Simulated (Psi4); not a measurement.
# UHF/STO-3G run of SnH2F (SMILES [F][SnH2])

What is the vertical ionisation energy of SnH2F at UHF/STO-3G? 

The calculation is run with Psi4 1.11.

1 further run of the same task is left out (set aside as unsound or not needed).

**1. Starting point**

SnH2F has 4 atoms, charge 0, and is taken as a doublet. As SMILES, `[F][SnH2]`. Geometry: relaxed at PBE0-D4/def2-TZVP.

Bond lengths: F1–Sn2 1.932 Å, Sn2–H3 1.726 Å, Sn2–H4 1.726 Å. Angles: F1–Sn2–H3 103.3°, F1–Sn2–H4 103.3°, H3–Sn2–H4 113.3°.

**2. Energy and forces at UHF/STO-3G**

job.py reads:

```python
import psi4

psi4.set_memory(2200000000)
psi4.set_num_threads(1)
psi4.core.set_output_file('output.dat', False)

m = psi4.geometry("""
0 2
F     -2.93398878    -0.35904796     1.21074753
Sn     0.05347925    -0.45769167    -0.88495874
H      2.23762470    -1.99252723     0.99040546
H      0.74776463     2.69512740    -1.35436671
units au
symmetry c1
""")

psi4.set_options({
    'reference': 'uhf',
    'puream': True,
    'e_convergence': 1e-09,
    'd_convergence': 1e-08,
    'scf_type': 'pk',
    'maxiter': 100,
})

result, w = psi4.gradient('hf/STO-3G', return_wfn=True)
psi4.oeprop(w, 'MULLIKEN_CHARGES', 'LOWDIN_CHARGES', 'QUADRUPOLE', title='HF')
print('gradient / Eh bohr^-1')
print(result.np.round(6))
print(f'energy = {w.energy():.10f} Eh')
for k, v in sorted(psi4.core.scalar_variables().items()):
    print(f'{k:45s} {v:18.10f}')
```

Launch:

```
$ python job.py
```

output.dat:

```text
gradient() will perform analytic gradient computation.

   => Loading Basis Set <=

    Name: STO-3G
    Role: ORBITAL
    Keyword: BASIS

         ---------------------------------------------------------
                                   SCF
                              UHF Reference
                        1 Threads,   2098 MiB Core
         ---------------------------------------------------------

  ==> Geometry <==

    Molecular point group: c1
    Full point group: C1

    Geometry (in Bohr), charge = 0, multiplicity = 2:

       Center              X                  Y                   Z               Mass
    ------------   -----------------  -----------------  -----------------  -----------------
         F           -2.605282401520     0.073772787489     1.803106735952    18.998403162730
         SN           0.382185628480    -0.024870922511    -0.292599534048   119.902201630000
         H            2.566331078480    -1.559706482511     1.582764665952     1.007825032230
         H            1.076471008480     3.127948147489    -0.762007504048     1.007825032230

  Running in c1 symmetry.

  Rotational constants: A =      2.98623  B =      0.26527  C =      0.25432 [cm^-1]
  Rotational constants: A =  89524.90097  B =   7952.45731  C =   7624.38984 [MHz]
  Nuclear repulsion =  157.420770981472657

  Charge       = 0
  Multiplicity = 2
  Electrons    = 61
  Nalpha       = 31
  Nbeta        = 30

  ==> Algorithm <==

  SCF Algorithm Type is PK.
  DIIS enabled.
  MOM disabled.
  Fractional occupation disabled.
  Guess Type is SAD.
  Energy threshold   = 1.00e-09
  Density threshold  = 1.00e-08
  Integral threshold = 1.00e-12

  ==> Primary Basis <==

  Basis Set: STO-3G
    Blend: STO-3G
    Number of shells: 16
    Number of basis functions: 34
    Number of Cartesian functions: 36
    Spherical Harmonics?: true
    Max angular momentum: 2

  ==> Integral Setup <==

  Using in-core PK algorithm.
   Calculation information:
      Number of atoms:                   4
      Number of AO shells:              16
      Number of primitives:             48
      Number of atomic orbitals:        36
      Number of basis functions:        34

      Integral cutoff                 1.00e-12
      Number of threads:                 1

  Performing in-core PK
  Using 354620 doubles for integral storage.
  We computed 8515 shell quartets total.
  Whereas there are 9316 unique shell quartets.

  ==> DiskJK: Disk-Based J/K Matrices <==

    J tasked:                  Yes
    K tasked:                  Yes
    wK tasked:                  No
    Memory [MiB]:             1573
    Schwarz Cutoff:          1E-12

  Minimum eigenvalue in the overlap matrix is 3.2853812940E-01.
  Reciprocal condition number of the overlap matrix is 1.8312474671E-01.
    Using symmetric orthogonalization.

  ==> Pre-Iterations <==

  SCF Guess: Superposition of Atomic Densities via on-the-fly atomic UHF (no occupation information).

   -------------------------
    Irrep   Nso     Nmo
   -------------------------
     A         34      34
   -------------------------
    Total      34      34
   -------------------------

  ==> Iterations <==

                        Total Energy        Delta E     RMS |[F,P]|

   @UHF iter SAD: -6059.00547661967812   -6.05901e+03   0.00000e+00
   @UHF iter   1: -6062.32378749252530   -3.31831e+00   1.10700e-02 ADIIS/DIIS
   @UHF iter   2: -6062.44634430414499   -1.22557e-01   1.23449e-03 ADIIS/DIIS
   @UHF iter   3: -6062.44961633645107   -3.27203e-03   4.96592e-04 ADIIS/DIIS
   @UHF iter   4: -6062.45046517799710   -8.48842e-04   2.18231e-04 ADIIS/DIIS
   @UHF iter   5: -6062.45065405703554   -1.88879e-04   5.46710e-05 DIIS
   @UHF iter   6: -6062.45066349645094   -9.43942e-06   3.20538e-05 DIIS
   @UHF iter   7: -6062.45066858513565   -5.08868e-06   1.57643e-05 DIIS
   @UHF iter   8: -6062.45067007164562   -1.48651e-06   6.81389e-06 DIIS
   @UHF iter   9: -6062.45067034733074   -2.75685e-07   3.27143e-06 DIIS
   @UHF iter  10: -6062.45067041280072   -6.54700e-08   1.09925e-06 DIIS
   @UHF iter  11: -6062.45067041892707   -6.12636e-09   3.51437e-07 DIIS
   @UHF iter  12: -6062.45067041947277   -5.45697e-10   9.46469e-08 DIIS
   @UHF iter  13: -6062.45067041951643   -4.36557e-11   2.75385e-08 DIIS
   @UHF iter  14: -6062.45067041951916   -2.72848e-12   9.64764e-09 DIIS
  Energy and wave function converged.

  ==> Post-Iterations <==

   @Spin Contamination Metric:   3.011156989E-03
   @S^2 Expected:                7.500000000E-01
   @S^2 Observed:                7.530111570E-01
   @S   Expected:                5.000000000E-01
   @S   Observed:                5.000000000E-01

    Orbital Energies [Eh]
    ---------------------

    Alpha Occupied:

       1A   -1029.866890     2A   -153.499281     3A   -145.329280
       4A   -145.328444     5A   -145.328196     6A    -29.577357
       7A    -26.560914     8A    -26.559226     9A    -26.558416
      10A    -25.754527    11A    -18.161898    12A    -18.161661
      13A    -18.161061    14A    -18.160097    15A    -18.160078
      16A     -4.793150    17A     -3.549378    18A     -3.545114
      19A     -3.542112    20A     -1.356022    21A     -0.868910
      22A     -0.867560    23A     -0.865068    24A     -0.863251
      25A     -0.863183    26A     -0.538573    27A     -0.419342
      28A     -0.406722    29A     -0.353139    30A     -0.345589
      31A     -0.216043

    Alpha Virtual:

      32A      0.379970    33A      0.459122    34A      0.467447

    Beta Occupied:

       1A   -1029.865761     2A   -153.498225     3A   -145.328030
       4A   -145.327750     5A   -145.327503     6A    -29.575231
       7A    -26.558455     8A    -26.557722     9A    -26.557105
      10A    -25.753263    11A    -18.160676    12A    -18.160556
      13A    -18.160297    14A    -18.159576    15A    -18.159513
      16A     -4.787280    17A     -3.542630    18A     -3.539822
      19A     -3.537162    20A     -1.349766    21A     -0.866890
      22A     -0.864487    23A     -0.861447    24A     -0.860182
      25A     -0.859346    26A     -0.500058    27A     -0.409324
      28A     -0.366959    29A     -0.350475    30A     -0.336452

    Beta Virtual:

      31A      0.170186    32A      0.420733    33A      0.473976
      34A      0.512869

    Final Occupation by Irrep:
              A
    DOCC [    30 ]
    SOCC [     1 ]
    NA   [    31 ]
    NB   [    30 ]

  @UHF Final Energy: -6062.45067041951916

   => Energetics <=

    Nuclear Repulsion Energy =            157.4207709814726570
    One-Electron Energy =               -8703.0004571970748657
    Two-Electron Energy =                2483.1290157960829674
    Total Energy =                      -6062.4506704195191560

  UHF NO Occupations:
  HONO-2 :   29  A 1.9998680
  HONO-1 :   30  A 1.9986540
  HONO-0 :   31  A 1.0000000
  LUNO+0 :   32  A 0.0013460
  LUNO+1 :   33  A 0.0001320
  LUNO+2 :   34  A 0.0000285

Computation Completed

Properties will be evaluated at   0.000000,   0.000000,   0.000000 [a0]

Properties computed using the SCF density matrix

 Multipole Moments:

 ------------------------------------------------------------------------------------
     Multipole            Electronic (a.u.)      Nuclear  (a.u.)        Total (a.u.)
 ------------------------------------------------------------------------------------

 L = 1.  Multiply by 2.5417464519 to convert [e a0] to [Debye]
 Dipole X            :          1.0726708           -0.6954581            0.3772127
 Dipole Y            :         -1.2170400            0.9886506           -0.2283893
 Dipole Z            :         -3.1151713            2.4187411           -0.6964302
 Magnitude           :                                                    0.8242973

 ------------------------------------------------------------------------------------

	total time  =          0 seconds =       0.00 minutes

         ------------------------------------------------------------
                                   SCF GRAD
         ------------------------------------------------------------

  ==> Geometry <==

    Molecular point group: c1
    Full point group: C1

    Geometry (in Bohr), charge = 0, multiplicity = 2:

       Center              X                  Y                   Z               Mass
    ------------   -----------------  -----------------  -----------------  -----------------
         F           -2.605282401520     0.073772787489     1.803106735952    18.998403162730
         SN           0.382185628480    -0.024870922511    -0.292599534048   119.902201630000
         H            2.566331078480    -1.559706482511     1.582764665952     1.007825032230
         H            1.076471008480     3.127948147489    -0.762007504048     1.007825032230

  Nuclear repulsion =  157.420770981472657

  ==> Basis Set <==

  Basis Set: STO-3G
    Blend: STO-3G
    Number of shells: 16
    Number of basis functions: 34
    Number of Cartesian functions: 36
    Spherical Harmonics?: true
    Max angular momentum: 2

  ==> DirectJKGrad: Integral-Direct SCF Gradients <==

    Gradient:                    1
    J tasked:                  Yes
    K tasked:                  Yes
    wK tasked:                  No
    Integrals threads:           1
    Schwarz Cutoff:          1E-12

  -Total Gradient:
     Atom            X                  Y                   Z
    ------   -----------------  -----------------  -----------------
       1       -0.011680382757     0.001252718874     0.009931618978
       2       -0.009182605484    -0.014772957635    -0.023729996246
       3        0.018118590675    -0.017419818453     0.018996738563
       4        0.002744397779     0.030940057199    -0.005198361299

	total time  =          1 seconds =       0.02 minutes

Properties will be evaluated at   0.000000,   0.000000,   0.000000 [a0]

Properties computed using the HF density matrix

 Multipole Moments:

 ------------------------------------------------------------------------------------
     Multipole            Electronic (a.u.)      Nuclear  (a.u.)        Total (a.u.)
 ------------------------------------------------------------------------------------

 L = 1.  Multiply by 2.5417464519 to convert [e a0] to [Debye]
 Dipole X            :          1.0726708           -0.6954581            0.3772127
 Dipole Y            :         -1.2170400            0.9886506           -0.2283893
 Dipole Z            :         -3.1151713            2.4187411           -0.6964302
 Magnitude           :                                                    0.8242973

 L = 2.  Multiply by 1.3450342976 to convert [e a0^2] to [Debye ang]
 Quadrupole XX       :        -99.4818444           76.1356053          -23.3462391
 Quadrupole XY       :          3.0685001           -2.8406337            0.2278664
 Quadrupole XZ       :         45.6937021          -44.6281679            1.0655342
 Quadrupole YY       :        -34.2234862           12.2966539          -21.9268323
 Quadrupole YZ       :          4.0653611           -3.2911254            0.7742357
 Quadrupole ZZ       :        -58.1431610           36.6272689          -21.5158921
 Traceless XX        :        -35.5323473           34.4490959           -1.0832513
 Traceless YY        :         29.7260110          -29.3898555            0.3361555
 Traceless ZZ        :          5.8063362           -5.0592405            0.7470958

 ------------------------------------------------------------------------------------
  Mulliken Charges: (a.u.)
   Center  Symbol    Alpha    Beta     Spin     Total
       1     F     4.68348  4.65493  0.02855 -0.33840
       2    SN    25.10987 24.17425  0.93562  0.71588
       3     H     0.60332  0.58541  0.01791 -0.18874
       4     H     0.60333  0.58541  0.01791 -0.18874

   Total alpha = 31.00000, Total beta = 30.00000, Total charge = -0.00000

  Lowdin Charges: (a.u.)
   Center  Symbol    Alpha    Beta     Spin     Total
       1     F     4.66484  4.63456  0.03028 -0.29941
       2    SN    25.14270 24.20714  0.93556  0.65016
       3     H     0.59623  0.57915  0.01708 -0.17538
       4     H     0.59623  0.57914  0.01709 -0.17537

  Total alpha = 31.00000, Total beta = 30.00000, Total charge = -0.00000
```

Standard output:

```text
gradient / Eh bohr^-1
[[-0.01168   0.001253  0.009932]
 [-0.009183 -0.014773 -0.02373 ]
 [ 0.018119 -0.01742   0.018997]
 [ 0.002744  0.03094  -0.005198]]
energy = -6062.4506704195 Eh
CURRENT ENERGY                                  -6062.4506704195
CURRENT REFERENCE ENERGY                        -6062.4506704195
DD SOLVATION ENERGY                                 0.0000000000
HF KINETIC ENERGY                                6060.3478983035
HF POTENTIAL ENERGY                            -12122.7985687230
HF TOTAL ENERGY                                 -6062.4506704195
HF VIRIAL RATIO                                     2.0003469722
NUCLEAR REPULSION ENERGY                          157.4207709815
ONE-ELECTRON ENERGY                             -8703.0004571971
PCM POLARIZATION ENERGY                             0.0000000000
PE ENERGY                                           0.0000000000
SCF ITERATION ENERGY                            -6062.4506704195
SCF ITERATIONS                                     14.0000000000
SCF TOTAL ENERGY                                -6062.4506704195
TWO-ELECTRON ENERGY                              2483.1290157961
```

Run time: 1.1 s. Hardware: 1 thread of AMD EPYC 9R45 (Zen 5), shared host; peak memory 0.19 GiB.

(Continued in part 2 of 2.)
